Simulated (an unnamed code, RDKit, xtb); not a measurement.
# AlGeH2Cl2: from the formula to a structure, part 2 of 2

Given the formula AlGeH2Cl2 (odd number of electrons) and nothing else, which arrangement of the atoms is the most stable in the gas at 298.15 K, and what are its properties?

xtb, the unnamed code and PySCF; isolated molecules.

### Step 10. Last filter: a higher level

Single points at CCSD(T)/def2-SVP + MP2/def2-TZVPP - MP2/def2-SVP on the refined geometries decide the order.

c905d, CCSD(T)/def2-SVP:

input.yaml

```yaml
crystal:
  periodic: [false, false, false]
  atoms:
    - symbol: Al
      position_ang: [-2.263851, -1.779973, -0.132992]
    - symbol: Cl
      position_ang: [-0.299203, -2.468547, -0.477866]
    - symbol: Cl
      position_ang: [-3.827494, -3.195513, -0.197465]
    - symbol: Ge
      position_ang: [-2.736873, 0.594379, 0.057072]
    - symbol: H
      position_ang: [-1.599625, 1.537114, 0.523544]
    - symbol: H
      position_ang: [-4.070084, 1.030654, 0.714231]
basis:
  gaussian:
    orbitals: def2-SVP
magnetization:
  spin_polarized: true
  initial_magnetization: 1
correlation:
  method: ccsd_t
  frozen_orbitals: {H: 0, Ge: 9, Al: 5, Cl: 5}
scf:
  omitted_lower_state_checks: [cluster_reference]
```

On the command line:

```bash
dft run input.yaml --threads 2 --pin off --max-ram 4350MiB --events-out events.jsonl --progress --plain --runs-dir runs
```

Output (excerpt; [...] marks lines left out):

```text
Warning: RAYON_NUM_THREADS=2 ignored (pool sized by the plan → 2); use --threads N
Functional definition: HF
  name "HF"
[...]
892 factors; integrals over basis functions are off by at most 1.2e-3 eV
[...]
mean field -88082.07225262 eV, -3236.9564511110 hartree, gradient 2.3e-6 eV, S^2 0.763292; 0 other end points of the search recorded, 0 dependent functions left out
24 core orbitals not correlated: weight in the atoms' cores, before any rotation towards them, 1.000 or more for the frozen orbitals, at most 0.000 for the correlated occupied ones
reference -88082.07225262 eV, -3236.9564511110 hartree; 17, 16 occupied and 55, 56 virtual orbitals, 892 factors
second order -14.44086847 eV of doubles, -0.00000000 eV of singles
cycle   1  -14.95141557 eV  change   -5.1e-1 eV  update   8.8e-2
[...]
cycle  10  -15.41987499 eV  change    2.8e-5 eV  update   2.6e-5
perturbative correction -0.38218388 eV, -0.0140449987 hartree
Total energy: -88097.87431149 eV, -3237.5371660635 hartree
Checks for a lower state left out: cluster_reference
```

Wall time 8.7 s (2 threads of Intel Xeon Gold 6455B (Sapphire Rapids), shared host); peak memory 0.58 GiB.

### Step 11. c905d at MP2/def2-TZVPP

input.yaml, as its differences from that of step 10:

```diff
@@ -16,11 +16,5 @@
 basis:
-  gaussian:
-    orbitals: def2-SVP
-magnetization:
-  spin_polarized: true
-  initial_magnetization: 1
-correlation:
-  method: ccsd_t
-  frozen_orbitals: {H: 0, Ge: 9, Al: 5, Cl: 5}
-scf:
-  omitted_lower_state_checks: [cluster_reference]
+  gaussian: {orbitals: def2-TZVPP}
+total_charge: 0
+magnetization: {spin_polarized: true, initial_magnetization: 1}
+correlation: {method: mp2, frozen_orbitals: {H: 0, Ge: 9, Al: 5, Cl: 5}}
```

On the command line:

```bash
dft run input.yaml --threads 2 --pin off --max-ram 4350MiB --events-out events.jsonl --progress --plain --runs-dir runs
```

Output:

```text
Warning: RAYON_NUM_THREADS=2 ignored (pool sized by the plan → 2); use --threads N
Functional definition: HF
  name "HF"
  exchange = exact_x
  correlation = 0
1224 factors; integrals over basis functions are off by at most 1.0e-3 eV
mean field evaluation 1: about -88098.4459 eV, gradient 1.4e1 eV
mean field evaluation 2: about -88098.4492 eV, gradient 1.4e1 eV
mean field evaluation 4: about -88100.1049 eV, gradient 2.0e0 eV
mean field evaluation 8: about -88100.1549 eV, gradient 2.4e-3 eV
mean field -88100.15494800 eV, -3237.6209779092 hartree, gradient 5.4e-6 eV, S^2 0.767123; 0 other end points of the search recorded, 0 dependent functions left out
24 core orbitals not correlated: weight in the atoms' cores, before any rotation towards them, 1.000 or more for the frozen orbitals, at most 0.000 for the correlated occupied ones
reference -88100.15494800 eV, -3237.6209779092 hartree; 17, 16 occupied and 161, 162 virtual orbitals, 1224 factors
second order -18.47774188 eV of doubles, -0.00000000 eV of singles
Total energy: -88118.63268988 eV, -3238.3000223986 hartree
```

Wall time 4.2 s (2 threads of Intel Xeon Gold 6455B (Sapphire Rapids), shared host); peak memory 0.64 GiB.

### Step 12. c039 at CCSD(T)/def2-SVP

input.yaml

```yaml
crystal:
  periodic: [false, false, false]
  atoms:
    - symbol: Al
      position_ang: [-0.050864, 0.018924, -0.868548]
    - symbol: Cl
      position_ang: [0.717499, -1.335475, 0.767746]
    - symbol: Cl
      position_ang: [1.519245, 1.000290, -1.896747]
    - symbol: Ge
      position_ang: [-0.265675, 0.606775, 2.040554]
    - symbol: H
      position_ang: [-1.281296, -0.597588, -1.622195]
    - symbol: H
      position_ang: [-0.609089, 1.105814, 0.380570]
basis:
  gaussian:
    orbitals: def2-SVP
scf:
  omitted_lower_state_checks: [cluster_reference]
total_charge: 0
correlation:
  method: ccsd_t
  frozen_orbitals: {H: 0, Ge: 9, Al: 5, Cl: 5}
magnetization:
  spin_polarized: true
  initial_magnetization: 1
```

On the command line:

```bash
dft run input.yaml --threads 2 --pin off --max-ram 4350MiB --events-out events.jsonl --progress --plain --runs-dir runs
```

Output (excerpt; [...] marks lines left out):

```text
Warning: RAYON_NUM_THREADS=2 ignored (pool sized by the plan → 2); use --threads N
Functional definition: HF
  name "HF"
[...]
893 factors; integrals over basis functions are off by at most 1.1e-3 eV
[...]
mean field -88081.50266241 eV, -3236.9355190568 hartree, gradient 2.3e-6 eV, S^2 0.766462; 0 other end points of the search recorded, 0 dependent functions left out
24 core orbitals not correlated: weight in the atoms' cores, before any rotation towards them, 1.000 or more for the frozen orbitals, at most 0.000 for the correlated occupied ones
reference -88081.50266241 eV, -3236.9355190568 hartree; 17, 16 occupied and 55, 56 virtual orbitals, 893 factors
second order -14.41135897 eV of doubles, -0.00000000 eV of singles
cycle   1  -14.99678100 eV  change   -5.9e-1 eV  update   9.2e-2
[...]
cycle  10  -15.49453444 eV  change    2.3e-5 eV  update   2.5e-5
perturbative correction -0.39123756 eV, -0.0143777151 hartree
Total energy: -88097.38843441 eV, -3237.5193104101 hartree
Checks for a lower state left out: cluster_reference
```

Run time: 8.1 s. Hardware: 2 threads of Intel Xeon Gold 6455B (Sapphire Rapids), shared host; peak memory 0.58 GiB.

### Step 13. Putting it together

Energies in kcal/mol from c905d; G adds the thermal terms to the CCSD(T)/def2-SVP + MP2/def2-TZVPP - MP2/def2-SVP energy.

| label | SMILES | spin | B3LYP/6-31G* | HF/def2-SVP | MP2/def2-SVP | CCSD(T)/def2-SVP + MP2/def2-TZVPP - MP2/def2-SVP | G | share at equilibrium | T1 |
| --- | --- | --- | --- | --- | --- | --- | --- | --- | --- |
| c905d | [Cl][Al]([Cl])[GeH2] | doublet | 0.0 | 0.0 | 0.0 | 0.0 | 0.0 | 100.0 % | 0.011 |
| c039 | [Cl][AlH]1[H][Ge][Cl]1 ‡ | doublet | 7.9 | 13.1 | 13.8 | 11.6 | 11.9 | < 0.1 % | 0.012 |
| c968a | [Cl][Al]1([Cl])[H][GeH]1 ‡ | doublet | 11.2 | 18.3 | 16.3 | 13.2 | 12.7 | < 0.1 % | 0.014 |

‡ marks the bonded skeleton alone, with all bonds drawn single: no Lewis structure was assigned that passes a check against the bond lengths.

Lowest found: c905d, `[Cl][Al]([Cl])[GeH2]`, a doublet of point group Cs. Bond lengths: Al1–Cl2 2.110 Å, Al1–Cl3 2.110 Å, Al1–Ge4 2.428 Å, Ge4–H5 1.549 Å, Ge4–H6 1.549 Å. Angles: Cl2–Al1–Cl3 117.8°, Cl2–Al1–Ge4 120.9°, Cl3–Al1–Ge4 120.9°, Al1–Ge4–H5 118.4°, Al1–Ge4–H6 118.4°, H5–Ge4–H6 109.4°.

```xyz
6

Al   -2.2639   -1.7800   -0.1330
Cl   -0.2992   -2.4685   -0.4779
Cl   -3.8275   -3.1955   -0.1975
Ge   -2.7369    0.5944    0.0571
H    -1.5996    1.5371    0.5235
H    -4.0701    1.0307    0.7142
```

### Step 14. Density, orbitals and dipole (PBE0/def2-TZVPD)

input.yaml

```yaml
crystal:
  periodic: [false, false, false]
  atoms:
    - symbol: Al
      position_ang: [-2.263851, -1.779973, -0.132992]
    - symbol: Cl
      position_ang: [-0.299203, -2.468547, -0.477866]
    - symbol: Cl
      position_ang: [-3.827494, -3.195513, -0.197465]
    - symbol: Ge
      position_ang: [-2.736873, 0.594379, 0.057072]
    - symbol: H
      position_ang: [-1.599625, 1.537114, 0.523544]
    - symbol: H
      position_ang: [-4.070084, 1.030654, 0.714231]
basis:
  gaussian:
    orbitals: def2-TZVPD
magnetization:
  spin_polarized: true
  initial_magnetization: 1
hamiltonian:
  xc: {name: PBE0}
output:
  forces: true
  orbitals: {seedname: orbitals}
```

On the command line:

```bash
dft run input.yaml --threads 2 --pin off --max-ram 4350MiB --events-out events.jsonl --progress --plain --runs-dir runs
```

Output (excerpt; [...] marks lines left out):

```text
Warning: RAYON_NUM_THREADS=2 ignored (pool sized by the plan → 2); use --threads N
Functional definition: PBE0
  name "PBE0"
[...]
1438 factors; their error is unknown
[...]
mean field -88178.82452881 eV, -3240.5120316798 hartree, gradient 4.8e-5 eV, S^2 0.755407; 0 other end points of the search recorded, 0 dependent functions left out
[...]
reference -88178.82457804 eV, -3240.5120334891 hartree; 41, 40 occupied and 166, 167 virtual orbitals, 1438 factors
Total energy: -88178.82457804 eV, -3240.5120334891 hartree
Atom 0 at    -2.263851    -1.779973    -0.132992 Å, force     0.031405    -0.190231    -0.100041 eV/Å
Atom 1 at    -0.299203    -2.468547    -0.477866 Å, force    -0.319396     0.122846     0.066534 eV/Å
Atom 2 at    -3.827494    -3.195513    -0.197465 Å, force     0.251402     0.240842     0.020867 eV/Å
Atom 3 at    -2.736873     0.594379     0.057072 Å, force     0.019025    -0.013279     0.209068 eV/Å
Atom 4 at    -1.599625     1.537114     0.523544 Å, force    -0.124244    -0.107141    -0.088185 eV/Å
Atom 5 at    -4.070084     1.030654     0.714231 Å, force     0.141807    -0.053037    -0.108243 eV/Å
Dipole moment:    -0.070934     0.369177     0.065663 e Å
```

Run time: 7.5 s. Hardware: 2 threads of Intel Xeon Gold 6455B (Sapphire Rapids), shared host; peak memory 0.94 GiB.

### Step 15. Frequencies after a tight-binding relaxation (GFN2-xTB)

start.xyz

```xyz
6
c905d
Al    -2.263851    -1.779973    -0.132992
Cl    -0.299203    -2.468547    -0.477866
Cl    -3.827494    -3.195513    -0.197465
Ge    -2.736873     0.594379     0.057072
H     -1.599625     1.537114     0.523544
H     -4.070084     1.030654     0.714231
```

On the command line:

```bash
xtb start.xyz --gfn 2 --ohess tight --uhf 1
```

Output (excerpt; [...] marks lines left out):

```text
* xtb version 6.7.1
[...]
          :  # basis functions                  42          :
[...]
          :  # electrons                        23          :
[...]
          :  Hamiltonian                  GFN2-xTB          :
[...]
          :  net charge                          0          :
          :  unpaired electrons                  1          :
[...]
   *** convergence criteria satisfied after 16 iterations ***
[...]
   *** GEOMETRY OPTIMIZATION CONVERGED AFTER 11 ITERATIONS ***
[...]
   *** convergence criteria satisfied after 3 iterations ***
[...]
         ::                     SUMMARY                     ::
         :::::::::::::::::::::::::::::::::::::::::::::::::::::
         :: total energy             -13.228721205993 Eh    ::
         :: gradient norm              0.000176686660 Eh/a0 ::
         :: HOMO-LUMO gap              3.397585307592 eV    ::
         ::.................................................::
         :: SCC energy               -13.264388297011 Eh    ::
         :: -> isotropic ES            0.022838354684 Eh    ::
         :: -> anisotropic ES          0.001627597872 Eh    ::
         :: -> anisotropic XC         -0.003017195576 Eh    ::
         :: -> dispersion             -0.004955815982 Eh    ::
         :: repulsion energy           0.035667091018 Eh    ::
         :: add. restraining           0.000000000000 Eh    ::
         :: total charge              -0.000000000000 e     ::
         :::::::::::::::::::::::::::::::::::::::::::::::::::::
[...]
        12        1.0000           -0.3547267              -9.6526 (HOMO)
        13                         -0.2298677              -6.2550 (LUMO)
[...]
     #   Z          covCN         q      C6AA      α(0)
     1  13 Al       2.433     0.318    99.149    20.643
     2  17 Cl       0.769    -0.140   103.367    15.552
     3  17 Cl       0.769    -0.140   103.365    15.552
     4  32 Ge       2.718     0.127   218.591    28.826
     5   1 H        0.912    -0.082     4.974     3.488
     6   1 H        0.912    -0.082     4.971     3.488
[...]
          | TOTAL ENERGY              -13.228721205993 Eh   |
          | TOTAL ENTHALPY            -13.205560540741 Eh   |
          | TOTAL FREE ENERGY         -13.249297075585 Eh   |
          | GRADIENT NORM               0.000176681417 Eh/α |
[...]
```

### Step 16. The cation at the same geometry (PBE0/def2-TZVPD)

input.yaml

```yaml
crystal:
  periodic: [false, false, false]
  atoms:
    - {symbol: Al, position_ang: [-2.263851, -1.779973, -0.132992]}
    - {symbol: Cl, position_ang: [-0.299203, -2.468547, -0.477866]}
    - {symbol: Cl, position_ang: [-3.827494, -3.195513, -0.197465]}
    - {symbol: Ge, position_ang: [-2.736873, 0.594379, 0.057072]}
    - {symbol: H, position_ang: [-1.599625, 1.537114, 0.523544]}
    - {symbol: H, position_ang: [-4.070084, 1.030654, 0.714231]}
basis:
  gaussian:
    orbitals: def2-TZVPD
total_charge: 1
hamiltonian:
  xc: pbe0
```

On the command line:

```bash
dft run input.yaml --threads 2 --pin off --max-ram 4350MiB --events-out events.jsonl --progress --plain --runs-dir runs
```

Output:

```text
Warning: RAYON_NUM_THREADS=2 ignored (pool sized by the plan → 2); use --threads N
Functional definition: PBE0
  name "PBE0"
  parameter a = 0.25
  parameter kappa = 0.804
  parameter beta = 0.06672455060314922
  exchange = (1 - a)*pbe_x(kappa = kappa, mu = beta*pi^2/3) + a*exact_x
  correlation = pbe_c(beta = beta)
1438 factors; their error is unknown
mean field evaluation 1: about -88166.0367 eV, gradient 4.0e1 eV
mean field evaluation 2: about -88132.7180 eV, gradient 9.1e1 eV
mean field evaluation 4: about -88169.9054 eV, gradient 5.0e0 eV
mean field evaluation 8: about -88170.0093 eV, gradient 1.3e-1 eV
mean field evaluation 16: about -88170.3085 eV, gradient 2.2e-4 eV
mean field -88170.30847926 eV, -3240.1990726313 hartree, gradient 5.6e-5 eV, S^2 0.000000; 0 other end points of the search recorded, 0 dependent functions left out
reference -88170.30852554 eV, -3240.1990743319 hartree; 40, 40 occupied and 167, 167 virtual orbitals, 1438 factors
Total energy: -88170.30852554 eV, -3240.1990743319 hartree
```

Wall time 3.3 s (2 threads of Intel Xeon Gold 6455B (Sapphire Rapids), shared host).

Difference from the parent: 8.52 eV. Only this spin of the product was run; a higher spin can lie lower.

### Step 17. The anion at the same geometry (PBE0/def2-TZVPD)

input.yaml, as its differences from that of step 16:

```diff
@@ -10,6 +10,5 @@
 basis:
-  gaussian:
-    orbitals: def2-TZVPD
-total_charge: 1
-hamiltonian:
-  xc: pbe0
+  gaussian: {orbitals: def2-TZVPD}
+total_charge: -1
+hamiltonian: {xc: {name: PBE0}}
+scf: {lower_state_search: off}
```

On the command line:

```bash
dft run input.yaml --threads 2 --pin off --max-ram 4350MiB --events-out events.jsonl --progress --plain --runs-dir runs
```

Output (excerpt; [...] marks lines left out):

```text
Warning: RAYON_NUM_THREADS=2 ignored (pool sized by the plan → 2); use --threads N
Functional definition: PBE0
  name "PBE0"
[...]
1438 factors; their error is unknown
[...]
mean field -88180.71875114 eV, -3240.5816430664 hartree, gradient 4.3e-6 eV, S^2 0.000000; 0 other end points of the search recorded, 0 dependent functions left out
reference -88180.71879772 eV, -3240.5816447781 hartree; 41, 41 occupied and 166, 166 virtual orbitals, 1438 factors
Total energy: -88180.71879772 eV, -3240.5816447781 hartree
Checks for a lower state left out: stability, starts, cluster_reference, orbital_swaps, neighbouring_geometries, increment
```

Wall time 2.7 s (2 threads of Intel Xeon Gold 6455B (Sapphire Rapids), shared host).

Parent less the species with the added electron: 1.89 eV.

### Step 18. The quartet at the same geometry (PBE0/def2-TZVPD)

input.yaml, as its differences from that of step 17:

```diff
@@ -10,5 +10,8 @@
 basis:
-  gaussian: {orbitals: def2-TZVPD}
-total_charge: -1
-hamiltonian: {xc: {name: PBE0}}
-scf: {lower_state_search: off}
+  gaussian:
+    orbitals: def2-TZVPD
+magnetization:
+  spin_polarized: true
+  initial_magnetization: 3
+hamiltonian:
+  xc: pbe0
```

On the command line:

```bash
dft run input.yaml --threads 2 --pin off --max-ram 4350MiB --events-out events.jsonl --progress --plain --runs-dir runs
```

Output:

```text
Warning: RAYON_NUM_THREADS=2 ignored (pool sized by the plan → 2); use --threads N
Functional definition: PBE0
  name "PBE0"
  parameter a = 0.25
  parameter kappa = 0.804
  parameter beta = 0.06672455060314922
  exchange = (1 - a)*pbe_x(kappa = kappa, mu = beta*pi^2/3) + a*exact_x
  correlation = pbe_c(beta = beta)
1438 factors; their error is unknown
mean field evaluation 1: about -88171.8316 eV, gradient 1.6e1 eV
mean field evaluation 2: about -88171.0407 eV, gradient 2.1e1 eV
mean field evaluation 4: about -88173.0106 eV, gradient 9.2e-1 eV
mean field evaluation 8: about -88173.1059 eV, gradient 2.6e-1 eV
mean field evaluation 16: about -88173.4545 eV, gradient 3.4e-5 eV
mean field evaluation 32: about -88173.4470 eV, gradient 5.6e-1 eV
mean field -88173.45448220 eV, -3240.3146861068 hartree, gradient 1.9e-5 eV, S^2 3.755173; 7 other end points of the search recorded, 0 dependent functions left out
reference -88173.45453896 eV, -3240.3146881927 hartree; 42, 39 occupied and 165, 168 virtual orbitals, 1438 factors
Total energy: -88173.45453896 eV, -3240.3146881927 hartree
```

Wall time 19 s (2 threads of Intel Xeon Gold 6455B (Sapphire Rapids), shared host); peak memory 0.99 GiB.

It lies 5.37 eV above the doublet.

### Step 19. What came out

What follows sums up all 2 parts.

```
                                               quantity                                                                                value
                                 lowest structure found                                                    [Cl][Al]([Cl])[GeH2], doublet, Cs
                                          next finalist                         [Cl][AlH]1[H][Ge][Cl]1 ‡, doublet, 11.9 kcal/mol higher in G
              share at equilibrium, among the finalists                                                                              100.0 %
                                                 funnel  29 starts, 16 minima at GFN2-xTB, 10 screening runs, 2 rescued, 6 relaxed, 3 ranked
harmonic wavenumbers, lowest and highest (B3LYP/6-31G*)                                                                     86 and 2112 cm⁻¹
                    rotational constants, same geometry                                                       0.07166, 0.03602, 0.02401 cm⁻¹
                        dipole moment (PBE0/def2-TZVPD)                                                                               1.83 D
   HOMO energy (highest over α and β) (PBE0/def2-TZVPD)                                                                             -6.54 eV
    LUMO energy (lowest over α and β) (PBE0/def2-TZVPD)                                                                             -3.49 eV
     vertical ionisation energy (to the singlet cation)                                                                              8.52 eV
                             vertical electron affinity                                                                              1.89 eV
                          vertical quartet less doublet                                                                             +5.37 eV
```

**Reading.** The search ends on `[Cl][Al]([Cl])[GeH2]`. The margin of 11.9 kcal/mol over the next finalist is beyond the usual error of the last level; it says nothing of structures that weren't ranked. B3LYP/6-31G*, HF/def2-SVP and MP2/def2-SVP already put its bonding pattern lowest among the structures in one piece. Lowest found is not proven lowest: the search is finite, and each finalist counts with one conformer. Patterns outside the rules of the enumeration were met only by chance.

‡ marks the bonded skeleton alone, with all bonds drawn single: no Lewis structure was assigned that passes a check against the bond lengths.
